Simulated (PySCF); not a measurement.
**CH6Cl2GaN: core binding energies at several levels of theory**

Aim: compute the core binding energies of CH6Cl2GaN (`[CH3][Ga-]([NH3+])([Cl])[Cl]`) at several levels, and see how far they spread and what each costs.

Computed with PySCF 2.14.0, with density-fitted response routines of our own, on a single molecule in the gas phase. Atoms count from 0, in the outputs and in this text.

**1. Starting geometry**

11 atoms, charge 0, multiplicity 1; geometry from: GFN2-xTB. The atoms were then displaced at random by about 0.01 Å, so the start is not that level's minimum.

Bonds of the start (Å): C0–Ga1 2.06, Ga1–N2 2.30, Ga1–Cl3 2.12, Ga1–Cl4 2.10, C0–H5 1.07, C0–H6 1.09, C0–H7 1.08, N2–H8 1.01, N2–H9 1.03, N2–H10 1.00.

**2. Relaxing the molecule at PBE0-D3(BJ)/def2-SVP**

The job: settings as JSON, then the geometry in Å.

```
{"job": {"xc": "PBE0", "basis": "def2-SVP", "d3": "d3bj", "grid": 1, "shake": 0.01, "kind": "geom"}, "charge": 0, "multiplicity": 1}
C      1.649120    -0.569470     0.387870
Ga     0.230510     0.912950     0.161480
N     -1.587290    -0.336220    -0.478320
Cl     0.305370     2.155910    -1.552350
Cl    -0.669050     1.766170     1.860870
H      1.312430    -1.255960     1.141780
H      2.597700    -0.128310     0.696910
H      1.803210    -1.063510    -0.564170
H     -2.334070     0.329690    -0.588230
H     -1.849570    -1.004950     0.253890
H     -1.420240    -0.832130    -1.335400
```

On the command line:

```
> OMP_NUM_THREADS=1 python probes_run.py task.json out
```

One launch serves the whole session: the jobs run in the order shown.

Log:

```text
step   0  E = -2940.61110363  max force = 0.049353
step   1  E = -2940.62124619  max force = 0.007368
step   2  E = -2940.62157589  max force = 0.003088
step   3  E = -2940.62165534  max force = 0.000483
step   4  E = -2940.62165547  max force = 0.000356
optimisation converged
```

Run time: 55 s. Hardware: 1 thread of Arm Neoverse N1, shared host; peak memory 0.53 GiB.

Along the way:

| step | energy from step 0 (eV) | largest force component (eV/Å) |
| --- | --- | --- |
| 0 | 0.0000 | 2.5378 |
| 1 | -0.2760 | 0.3789 |
| 2 | -0.2850 | 0.1588 |
| 3 | -0.2871 | 0.0248 |
| 4 | -0.2871 | 0.0183 |

Close pairs (by a distance rule), those that changed most:

| bond | before (Å) | after (Å) | change (Å) |
| --- | --- | --- | --- |
| Ga1–N2 | 2.297 | 2.107 | -0.190 |
| C0–Ga1 | 2.064 | 1.955 | -0.109 |
| Ga1–Cl4 | 2.104 | 2.187 | +0.084 |
| Ga1–Cl3 | 2.118 | 2.189 | +0.070 |
| C0–H5 | 1.074 | 1.100 | +0.027 |
| C0–H7 | 1.084 | 1.100 | +0.017 |
| N2–H10 | 1.004 | 1.020 | +0.016 |
| N2–H8 | 1.007 | 1.021 | +0.015 |

The next job starts from the end point, and lists it.

| at the end point | value |
| --- | --- |
| point group (found at 0.08 Å tolerance) | Cs |
| rotational constants (GHz, main isotopes) | 2.191, 1.558, 1.347 |
| dipole moment (D) | 6.21 |

**3. X-ray photoelectron lines: SCAN, X2C**

The job: settings as JSON, then the geometry in Å.

```
{"job": {"kind": "xps"}, "charge": 0, "multiplicity": 1}
C      1.609860    -0.584342     0.427056
Ga     0.216169     0.749870     0.111971
N     -1.535019    -0.258537    -0.483603
Cl     0.344586     2.059726    -1.636790
Cl    -0.724120     1.731251     1.825647
H      1.303963    -1.294511     1.209896
H      2.528786    -0.082843     0.764342
H      1.843269    -1.140693    -0.492971
H     -2.248596     0.460436    -0.614808
H     -1.875363    -0.903854     0.230251
H     -1.437170    -0.765389    -1.363805
```

With the program's defaults for keys left out, this is: delta-SCF UKS SCAN, pcX-2 on the ionised atom, pcseg-1 elsewhere, spin-free X2C.

Log:

```text
ground state, core basis on atom 0 (C), 152 functions
  cycle   1  E = -2959.20534290  |g| = 5.85e-01
  cycle   2  E = -2959.14940517  |g| = 7.38e-01
  cycle   3  E = -2959.30006417  |g| = 6.84e-02
  cycle   4  E = -2959.30124272  |g| = 2.41e-02
  cycle   5  E = -2959.30137740  |g| = 8.98e-03
  cycle   6  E = -2959.30139464  |g| = 3.63e-03
  cycle   7  E = -2959.30140044  |g| = 4.15e-04
  E(ground) = -2959.57301710 Eh
hole in C 1s of atom 0
  cycle   1  E = -2948.06204511  |g| = 1.50e+00
  cycle   2  E = -2947.41282946  |g| = 1.78e+00
  cycle   3  E = -2948.58572129  |g| = 3.37e-01
  cycle   4  E = -2948.61902826  |g| = 1.82e-01
  cycle   5  E = -2948.63924492  |g| = 4.49e-02
  cycle   6  E = -2948.64021430  |g| = 1.27e-02
  cycle   7  E = -2948.64027048  |g| = 7.40e-03
  cycle   8  E = -2948.64029737  |g| = 1.83e-03
  cycle   9  E = -2948.64030049  |g| = 6.69e-04
  cycle  10  E = -2948.64029843  |g| = 2.18e-04
  E(ion) = -2948.91020180 Eh   <S^2> = 0.7681   hole on atom = 1.000   binding energy = 290.150 eV
ground state, core basis on atom 2 (N), 152 functions
  cycle   1  E = -2959.31221521  |g| = 7.25e-02
  cycle   2  E = -2959.31218251  |g| = 1.73e-02
  cycle   3  E = -2959.31210773  |g| = 2.37e-02
  cycle   4  E = -2959.31226045  |g| = 1.03e-03
  cycle   5  E = -2959.31226429  |g| = 2.48e-04
  E(ground) = -2959.58288991 Eh
hole in N 1s of atom 2
  cycle   1  E = -2943.63898967  |g| = 1.85e+00
  cycle   2  E = -2935.66869523  |g| = 3.64e+00
  cycle   3  E = -2943.99504509  |g| = 6.50e-01
  cycle   4  E = -2944.19065550  |g| = 4.56e-01
  cycle   5  E = -2944.31211439  |g| = 1.48e-01
  cycle   6  E = -2944.32486959  |g| = 4.16e-02
  cycle   7  E = -2944.32580005  |g| = 1.09e-02
  cycle   8  E = -2944.32585328  |g| = 4.77e-03
  cycle   9  E = -2944.32586841  |g| = 1.06e-03
  cycle  10  E = -2944.32586706  |g| = 4.07e-04
  E(ion) = -2944.59568024 Eh   <S^2> = 0.7643   hole on atom = 1.000   binding energy = 407.823 eV
ground state, core basis on atom 3 (Cl), 163 functions
  cycle   1  E = -2959.48526934  |g| = 4.86e-01
  cycle   2  E = -2959.48543154  |g| = 4.53e-02
  cycle   3  E = -2959.48539060  |g| = 3.39e-02
  cycle   4  E = -2959.48559968  |g| = 8.56e-03
  cycle   5  E = -2959.48561484  |g| = 1.59e-03
  cycle   6  E = -2959.48561523  |g| = 2.57e-04
  E(ground) = -2959.74065929 Eh
hole in Cl 1s of atom 3
  cycle   1  E = -2854.32329392  |g| = 5.47e+00
  cycle   2  E = -2854.92008435  |g| = 2.10e+00
  cycle   3  E = -2855.37698943  |g| = 6.52e-01
  cycle   4  E = -2855.53147171  |g| = 2.65e-01
  cycle   5  E = -2855.57018963  |g| = 9.65e-02
  cycle   6  E = -2855.57508236  |g| = 2.61e-02
  cycle   7  E = -2855.57529207  |g| = 1.45e-02
  cycle   8  E = -2855.57538642  |g| = 3.77e-03
  cycle   9  E = -2855.57538980  |g| = 1.12e-03
  cycle  10  E = -2855.57539202  |g| = 9.44e-05
  E(ion) = -2855.83919016 Eh   <S^2> = 0.7520   hole on atom = 1.000   binding energy = 2827.303 eV
hole in Cl 2p of atom 3
  cycle   1  E = -2951.45979638  |g| = 1.70e+00
  cycle   2  E = -2951.54390696  |g| = 1.20e+00
  cycle   3  E = -2951.89551520  |g| = 2.36e-01
  cycle   4  E = -2951.91673482  |g| = 1.49e-01
  cycle   5  E = -2951.93031178  |g| = 2.88e-02
  cycle   6  E = -2951.93064591  |g| = 1.32e-02
  cycle   7  E = -2951.93072176  |g| = 4.03e-03
  cycle   8  E = -2951.93072754  |g| = 1.06e-03
  cycle   9  E = -2951.93072541  |g| = 1.42e-04
  E(ion) = -2952.19590955 Eh   <S^2> = 0.7519   hole on atom = 1.001   binding energy = 205.303 eV
  2p3/2 = 204.729 eV   2p1/2 = 206.382 eV
```

Wall time 35 s (1 thread of Arm Neoverse N1, shared host); peak memory 0.53 GiB.

Binding energies by hole, beside the orbital energy of the ground state; the difference holds orbital relaxation and, for a density functional, its self-interaction error:

| hole | stands for | environment | ΔSCF (eV; 2p as the shell's mean) | −ε (eV) | ⟨S²⟩ |
| --- | --- | --- | --- | --- | --- |
| C1s on C0 | C0 | methyl carbon bonded to Ga | 290.15 | 273.5 | 0.768 |
| N1s on N2 | N2 | donor nitrogen of a Lewis adduct | 407.82 | 388.3 | 0.764 |
| Cl1s on Cl3 | Cl3, Cl4 | chlorine bonded to Ga | 2827.30 | 2762.6 | 0.752 |
| Cl2p on Cl3 | Cl3, Cl4 | chlorine bonded to Ga | 205.28 | 192.4 | 0.752 |

Each hole run stands for the others of its class of like atoms.

With the spin-orbit splitting: Cl3 2p3/2 204.73, 2p1/2 206.38 eV. The table gives each 2p level as the mean over the whole 2p shell (two parts 2p3/2, one part 2p1/2), which differs a little from the single hole in the log.

**4. Core-electron binding energies: B3LYP, X2C**

Same as in step 3 but for these lines:

```diff
@@ -1,2 +1,2 @@
-{"job": {"kind": "xps"}, "charge": 0, "multiplicity": 1}
+{"job": {"kind": "xps", "xc": "B3LYP"}, "charge": 0, "multiplicity": 1}
 C      1.609860    -0.584342     0.427056
```

Level: delta-SCF UKS B3LYP, pcX-2 on the ionised atom, pcseg-1 elsewhere, spin-free X2C.

Log:

```text
ground state, core basis on atom 0 (C), 152 functions
  cycle   1  E = -2959.32994606  |g| = 5.47e-01
  cycle   2  E = -2959.30134062  |g| = 6.45e-01
  cycle   3  E = -2959.41799831  |g| = 3.98e-02
  cycle   4  E = -2959.41834823  |g| = 1.89e-02
  cycle   5  E = -2959.41843617  |g| = 5.29e-03
  cycle   6  E = -2959.41844268  |g| = 1.24e-03
  cycle   7  E = -2959.41844299  |g| = 1.47e-04
  E(ground) = -2959.42177295 Eh
hole in C 1s of atom 0
  cycle   1  E = -2948.18371346  |g| = 1.51e+00
  cycle   2  E = -2947.66945839  |g| = 1.73e+00
  cycle   3  E = -2948.72160627  |g| = 2.65e-01
  cycle   4  E = -2948.74660907  |g| = 1.07e-01
  cycle   5  E = -2948.75360266  |g| = 2.32e-02
  cycle   6  E = -2948.75390722  |g| = 5.54e-03
  cycle   7  E = -2948.75392208  |g| = 2.54e-03
  cycle   8  E = -2948.75392540  |g| = 9.31e-04
  cycle   9  E = -2948.75392761  |g| = 3.51e-04
  E(ion) = -2948.75738985 Eh   <S^2> = 0.7603   hole on atom = 1.000   binding energy = 290.193 eV
ground state, core basis on atom 2 (N), 152 functions
  cycle   1  E = -2959.42802980  |g| = 5.46e-02
  cycle   2  E = -2959.42794463  |g| = 2.94e-02
  cycle   3  E = -2959.42800686  |g| = 2.33e-02
  cycle   4  E = -2959.42811848  |g| = 5.17e-04
  cycle   5  E = -2959.42811490  |g| = 1.49e-04
  E(ground) = -2959.43186039 Eh
hole in N 1s of atom 2
  cycle   1  E = -2943.76377724  |g| = 1.86e+00
  cycle   2  E = -2942.20310029  |g| = 2.39e+00
  cycle   3  E = -2944.29681591  |g| = 4.83e-01
  cycle   4  E = -2944.39693857  |g| = 2.70e-01
  cycle   5  E = -2944.43971030  |g| = 7.34e-02
  cycle   6  E = -2944.44239765  |g| = 2.12e-02
  cycle   7  E = -2944.44263293  |g| = 6.13e-03
  cycle   8  E = -2944.44265421  |g| = 2.81e-03
  cycle   9  E = -2944.44266088  |g| = 7.79e-04
  cycle  10  E = -2944.44266094  |g| = 1.52e-04
  E(ion) = -2944.44635843 Eh   <S^2> = 0.7586   hole on atom = 1.000   binding energy = 407.776 eV
ground state, core basis on atom 3 (Cl), 163 functions
  cycle   1  E = -2959.60103194  |g| = 2.64e-01
  cycle   2  E = -2959.60115131  |g| = 4.38e-02
  cycle   3  E = -2959.60113011  |g| = 3.30e-02
  cycle   4  E = -2959.60132108  |g| = 8.66e-03
  cycle   5  E = -2959.60133579  |g| = 1.51e-03
  cycle   6  E = -2959.60133852  |g| = 1.64e-04
  E(ground) = -2959.60496553 Eh
hole in Cl 1s of atom 3
  cycle   1  E = -2854.53304442  |g| = 5.52e+00
  cycle   2  E = -2855.19534811  |g| = 2.07e+00
  cycle   3  E = -2855.67247820  |g| = 5.54e-01
  cycle   4  E = -2855.76898461  |g| = 1.91e-01
  cycle   5  E = -2855.78742680  |g| = 6.23e-02
  cycle   6  E = -2855.78945100  |g| = 7.59e-03
  cycle   7  E = -2855.78946954  |g| = 4.54e-03
  cycle   8  E = -2855.78947715  |g| = 8.01e-04
  cycle   9  E = -2855.78947782  |g| = 8.48e-05
  E(ion) = -2855.79300433 Eh   <S^2> = 0.7512   hole on atom = 1.000   binding energy = 2824.867 eV
hole in Cl 2p of atom 3
  cycle   1  E = -2951.60014780  |g| = 1.66e+00
  cycle   2  E = -2951.74724833  |g| = 1.15e+00
  cycle   3  E = -2952.05736287  |g| = 1.46e-01
  cycle   4  E = -2952.06372489  |g| = 1.04e-01
  cycle   5  E = -2952.07009120  |g| = 1.42e-02
  cycle   6  E = -2952.07017757  |g| = 4.28e-03
  cycle   7  E = -2952.07018493  |g| = 1.02e-03
  cycle   8  E = -2952.07018574  |g| = 3.23e-04
  E(ion) = -2952.07370352 Eh   <S^2> = 0.7520   hole on atom = 1.001   binding energy = 204.936 eV
  2p3/2 = 204.312 eV   2p1/2 = 205.960 eV
```

Run time: 56 s. Hardware: 1 thread of Arm Neoverse N1, shared host; peak memory 0.8 GiB.

Binding energies by hole, beside the orbital energy of the ground state; the difference holds orbital relaxation and, for a density functional, its self-interaction error:

| hole | stands for | environment | ΔSCF (eV; 2p as the shell's mean) | −ε (eV) | ⟨S²⟩ |
| --- | --- | --- | --- | --- | --- |
| C1s on C0 | C0 | methyl carbon bonded to Ga | 290.19 | 276.8 | 0.760 |
| N1s on N2 | N2 | donor nitrogen of a Lewis adduct | 407.78 | 392.1 | 0.759 |
| Cl1s on Cl3 | Cl3, Cl4 | chlorine bonded to Ga | 2824.87 | 2770.9 | 0.751 |
| Cl2p on Cl3 | Cl3, Cl4 | chlorine bonded to Ga | 204.86 | 195.1 | 0.752 |

Each hole run stands for the others of its class of like atoms.

With the spin-orbit splitting: Cl3 2p3/2 204.31, 2p1/2 205.96 eV. The table gives each 2p level as the mean over the whole 2p shell (two parts 2p3/2, one part 2p1/2), which differs a little from the single hole in the log.

**5. X-ray photoelectron lines: PBE0, X2C**

Same as in step 4 but for these lines:

```diff
@@ -1,2 +1,2 @@
-{"job": {"kind": "xps", "xc": "B3LYP"}, "charge": 0, "multiplicity": 1}
+{"job": {"kind": "xps", "xc": "PBE0"}, "charge": 0, "multiplicity": 1}
 C      1.609860    -0.584342     0.427056
```

With the program's defaults for keys left out, this is: delta-SCF UKS PBE0, pcX-2 on the ionised atom, pcseg-1 elsewhere, spin-free X2C.

Log:

```text
ground state, core basis on atom 0 (C), 152 functions
  cycle   1  E = -2958.57949463  |g| = 4.90e-01
  cycle   2  E = -2958.57551927  |g| = 5.22e-01
  cycle   3  E = -2958.65266944  |g| = 3.92e-02
  cycle   4  E = -2958.65300928  |g| = 1.69e-02
  cycle   5  E = -2958.65307835  |g| = 4.83e-03
  cycle   6  E = -2958.65308177  |g| = 1.03e-03
  cycle   7  E = -2958.65308520  |g| = 1.44e-04
  E(ground) = -2958.65663840 Eh
hole in C 1s of atom 0
  cycle   1  E = -2947.43869265  |g| = 1.51e+00
  cycle   2  E = -2947.07717461  |g| = 1.60e+00
  cycle   3  E = -2947.98061240  |g| = 2.46e-01
  cycle   4  E = -2948.00394826  |g| = 8.21e-02
  cycle   5  E = -2948.00797191  |g| = 1.95e-02
  cycle   6  E = -2948.00819681  |g| = 4.18e-03
  cycle   7  E = -2948.00820689  |g| = 2.26e-03
  cycle   8  E = -2948.00821008  |g| = 9.60e-04
  cycle   9  E = -2948.00821033  |g| = 3.42e-04
  E(ion) = -2948.01187157 Eh   <S^2> = 0.7635   hole on atom = 1.000   binding energy = 289.659 eV
ground state, core basis on atom 2 (N), 152 functions
  cycle   1  E = -2958.66282974  |g| = 7.38e-02
  cycle   2  E = -2958.66276451  |g| = 2.71e-02
  cycle   3  E = -2958.66277250  |g| = 2.64e-02
  cycle   4  E = -2958.66292750  |g| = 8.53e-04
  cycle   5  E = -2958.66292638  |g| = 1.63e-04
  E(ground) = -2958.66683651 Eh
hole in N 1s of atom 2
  cycle   1  E = -2943.01484673  |g| = 1.86e+00
  cycle   2  E = -2942.61282708  |g| = 1.87e+00
  cycle   3  E = -2943.65255030  |g| = 3.15e-01
  cycle   4  E = -2943.68501041  |g| = 1.27e-01
  cycle   5  E = -2943.69459308  |g| = 2.68e-02
  cycle   6  E = -2943.69497826  |g| = 6.21e-03
  cycle   7  E = -2943.69500192  |g| = 2.38e-03
  cycle   8  E = -2943.69500650  |g| = 1.15e-03
  cycle   9  E = -2943.69500640  |g| = 3.50e-04
  E(ion) = -2943.69892364 Eh   <S^2> = 0.7604   hole on atom = 1.000   binding energy = 407.298 eV
ground state, core basis on atom 3 (Cl), 163 functions
  cycle   1  E = -2958.83687902  |g| = 3.25e-01
  cycle   2  E = -2958.83694844  |g| = 4.00e-02
  cycle   3  E = -2958.83688465  |g| = 3.70e-02
  cycle   4  E = -2958.83715469  |g| = 6.49e-03
  cycle   5  E = -2958.83716199  |g| = 1.14e-03
  cycle   6  E = -2958.83716430  |g| = 1.31e-04
  E(ground) = -2958.84080152 Eh
hole in Cl 1s of atom 3
  cycle   1  E = -2853.79007692  |g| = 5.51e+00
  cycle   2  E = -2854.54154081  |g| = 1.95e+00
  cycle   3  E = -2854.96881556  |g| = 4.63e-01
  cycle   4  E = -2855.03484152  |g| = 1.51e-01
  cycle   5  E = -2855.04640053  |g| = 4.50e-02
  cycle   6  E = -2855.04743744  |g| = 5.29e-03
  cycle   7  E = -2855.04744844  |g| = 2.87e-03
  cycle   8  E = -2855.04745396  |g| = 5.67e-04
  cycle   9  E = -2855.04745295  |g| = 8.17e-05
  E(ion) = -2855.05096704 Eh   <S^2> = 0.7512   hole on atom = 1.000   binding energy = 2824.265 eV
hole in Cl 2p of atom 3
  cycle   1  E = -2950.84197962  |g| = 1.66e+00
  cycle   2  E = -2951.04406887  |g| = 1.07e+00
  cycle   3  E = -2951.30394924  |g| = 1.18e-01
  cycle   4  E = -2951.30809341  |g| = 8.38e-02
  cycle   5  E = -2951.31224768  |g| = 1.07e-02
  cycle   6  E = -2951.31229683  |g| = 2.90e-03
  cycle   7  E = -2951.31230125  |g| = 8.61e-04
  cycle   8  E = -2951.31230059  |g| = 2.97e-04
  E(ion) = -2951.31580811 Eh   <S^2> = 0.7523   hole on atom = 1.001   binding energy = 204.766 eV
  2p3/2 = 204.143 eV   2p1/2 = 205.788 eV
```

It took 55 s on 1 thread of Arm Neoverse N1, shared host; peak memory 0.72 GiB.

The holes in one table. −ε is the ground-state orbital energy:

| hole | stands for | environment | ΔSCF (eV; 2p as the shell's mean) | −ε (eV) | ⟨S²⟩ |
| --- | --- | --- | --- | --- | --- |
| C1s on C0 | C0 | methyl carbon bonded to Ga | 289.66 | 278.2 | 0.764 |
| N1s on N2 | N2 | donor nitrogen of a Lewis adduct | 407.30 | 393.9 | 0.760 |
| Cl1s on Cl3 | Cl3, Cl4 | chlorine bonded to Ga | 2824.27 | 2776.0 | 0.751 |
| Cl2p on Cl3 | Cl3, Cl4 | chlorine bonded to Ga | 204.69 | 196.4 | 0.752 |

Each hole run stands for the others of its class of like atoms.

With the spin-orbit splitting: Cl3 2p3/2 204.14, 2p1/2 205.79 eV. The table gives each 2p level as the mean over the whole 2p shell (two parts 2p3/2, one part 2p1/2), which differs a little from the single hole in the log.

**6. X-ray photoelectron lines: PBE, X2C**

Same as in step 5 but for these lines:

```diff
@@ -1,2 +1,2 @@
-{"job": {"kind": "xps", "xc": "PBE0"}, "charge": 0, "multiplicity": 1}
+{"job": {"kind": "xps", "xc": "PBE"}, "charge": 0, "multiplicity": 1}
 C      1.609860    -0.584342     0.427056
```

With the program's defaults for keys left out, this is: delta-SCF UKS PBE, pcX-2 on the ionised atom, pcseg-1 elsewhere, spin-free X2C.

Log:

```text
ground state, core basis on atom 0 (C), 152 functions
  cycle   1  E = -2958.41988030  |g| = 6.49e-01
  cycle   2  E = -2958.27379791  |g| = 9.61e-01
  cycle   3  E = -2958.53780799  |g| = 7.25e-02
  cycle   4  E = -2958.53903875  |g| = 3.33e-02
  cycle   5  E = -2958.53930188  |g| = 1.18e-02
  cycle   6  E = -2958.53933298  |g| = 2.33e-03
  cycle   7  E = -2958.53934053  |g| = 2.70e-04
  E(ground) = -2958.54403885 Eh
hole in C 1s of atom 0
  cycle   1  E = -2947.33648330  |g| = 1.52e+00
  cycle   2  E = -2946.29673506  |g| = 2.04e+00
  cycle   3  E = -2947.83176882  |g| = 3.77e-01
  cycle   4  E = -2947.86115582  |g| = 2.69e-01
  cycle   5  E = -2947.90670582  |g| = 5.46e-02
  cycle   6  E = -2947.90814704  |g| = 2.03e-02
  cycle   7  E = -2947.90831750  |g| = 5.27e-03
  cycle   8  E = -2947.90832728  |g| = 1.50e-03
  cycle   9  E = -2947.90833007  |g| = 2.74e-04
  E(ion) = -2947.91317040 Eh   <S^2> = 0.7611   hole on atom = 1.000   binding energy = 289.281 eV
ground state, core basis on atom 2 (N), 152 functions
  cycle   1  E = -2958.54894700  |g| = 9.18e-02
  cycle   2  E = -2958.54866541  |g| = 4.32e-02
  cycle   3  E = -2958.54844417  |g| = 5.37e-02
  cycle   4  E = -2958.54905978  |g| = 9.19e-04
  cycle   5  E = -2958.54905998  |g| = 3.18e-04
  E(ground) = -2958.55423613 Eh
hole in N 1s of atom 2
  cycle   1  E = -2942.91577376  |g| = 1.87e+00
  cycle   2  E = -2933.33924057  |g| = 3.73e+00
  cycle   3  E = -2943.12711747  |g| = 7.65e-01
  cycle   4  E = -2943.40996784  |g| = 5.45e-01
  cycle   5  E = -2943.57452066  |g| = 1.94e-01
  cycle   6  E = -2943.59523812  |g| = 7.02e-02
  cycle   7  E = -2943.59773227  |g| = 2.08e-02
  cycle   8  E = -2943.59794579  |g| = 7.15e-03
  cycle   9  E = -2943.59797477  |g| = 7.69e-04
  cycle  10  E = -2943.59797321  |g| = 2.36e-04
  E(ion) = -2943.60313197 Eh   <S^2> = 0.7585   hole on atom = 1.000   binding energy = 406.840 eV
ground state, core basis on atom 3 (Cl), 163 functions
  cycle   1  E = -2958.72467952  |g| = 4.14e-01
  cycle   2  E = -2958.72466424  |g| = 5.61e-02
  cycle   3  E = -2958.72422585  |g| = 6.33e-02
  cycle   4  E = -2958.72500500  |g| = 1.54e-02
  cycle   5  E = -2958.72504824  |g| = 3.49e-03
  cycle   6  E = -2958.72505161  |g| = 5.39e-04
  cycle   7  E = -2958.72505376  |g| = 1.13e-04
  E(ground) = -2958.72988978 Eh
hole in Cl 1s of atom 3
  cycle   1  E = -2853.72281071  |g| = 5.56e+00
  cycle   2  E = -2854.06996109  |g| = 2.36e+00
  cycle   3  E = -2854.62012145  |g| = 8.82e-01
  cycle   4  E = -2854.90837209  |g| = 3.66e-01
  cycle   5  E = -2854.97675513  |g| = 1.57e-01
  cycle   6  E = -2854.99012120  |g| = 2.95e-02
  cycle   7  E = -2854.99039949  |g| = 1.75e-02
  cycle   8  E = -2854.99053372  |g| = 3.36e-03
  cycle   9  E = -2854.99054005  |g| = 2.69e-04
  E(ion) = -2854.99520813 Eh   <S^2> = 0.7509   hole on atom = 1.000   binding energy = 2822.764 eV
hole in Cl 2p of atom 3
  cycle   1  E = -2950.74234188  |g| = 1.67e+00
  cycle   2  E = -2950.66524649  |g| = 1.37e+00
  cycle   3  E = -2951.15555858  |g| = 3.03e-01
  cycle   4  E = -2951.19492934  |g| = 1.90e-01
  cycle   5  E = -2951.21640142  |g| = 3.99e-02
  cycle   6  E = -2951.21706504  |g| = 1.54e-02
  cycle   7  E = -2951.21716461  |g| = 2.99e-03
  cycle   8  E = -2951.21716930  |g| = 9.43e-04
  cycle   9  E = -2951.21717128  |g| = 1.79e-04
  E(ion) = -2951.22182925 Eh   <S^2> = 0.7514   hole on atom = 1.001   binding energy = 204.305 eV
  2p3/2 = 203.658 eV   2p1/2 = 205.317 eV
```

It took 23 s on 1 thread of Arm Neoverse N1, shared host; peak memory 0.52 GiB.

The holes in one table. −ε is the ground-state orbital energy:

| hole | stands for | environment | ΔSCF (eV; 2p as the shell's mean) | −ε (eV) | ⟨S²⟩ |
| --- | --- | --- | --- | --- | --- |
| C1s on C0 | C0 | methyl carbon bonded to Ga | 289.28 | 269.0 | 0.761 |
| N1s on N2 | N2 | donor nitrogen of a Lewis adduct | 406.84 | 383.0 | 0.759 |
| Cl1s on Cl3 | Cl3, Cl4 | chlorine bonded to Ga | 2822.76 | 2747.3 | 0.751 |
| Cl2p on Cl3 | Cl3, Cl4 | chlorine bonded to Ga | 204.21 | 189.1 | 0.751 |

Each hole run stands for the others of its class of like atoms.

With the spin-orbit splitting: Cl3 2p3/2 203.66, 2p1/2 205.32 eV. The table gives each 2p level as the mean over the whole 2p shell (two parts 2p3/2, one part 2p1/2), which differs a little from the single hole in the log.

(Part 1 of 2 ends here.)
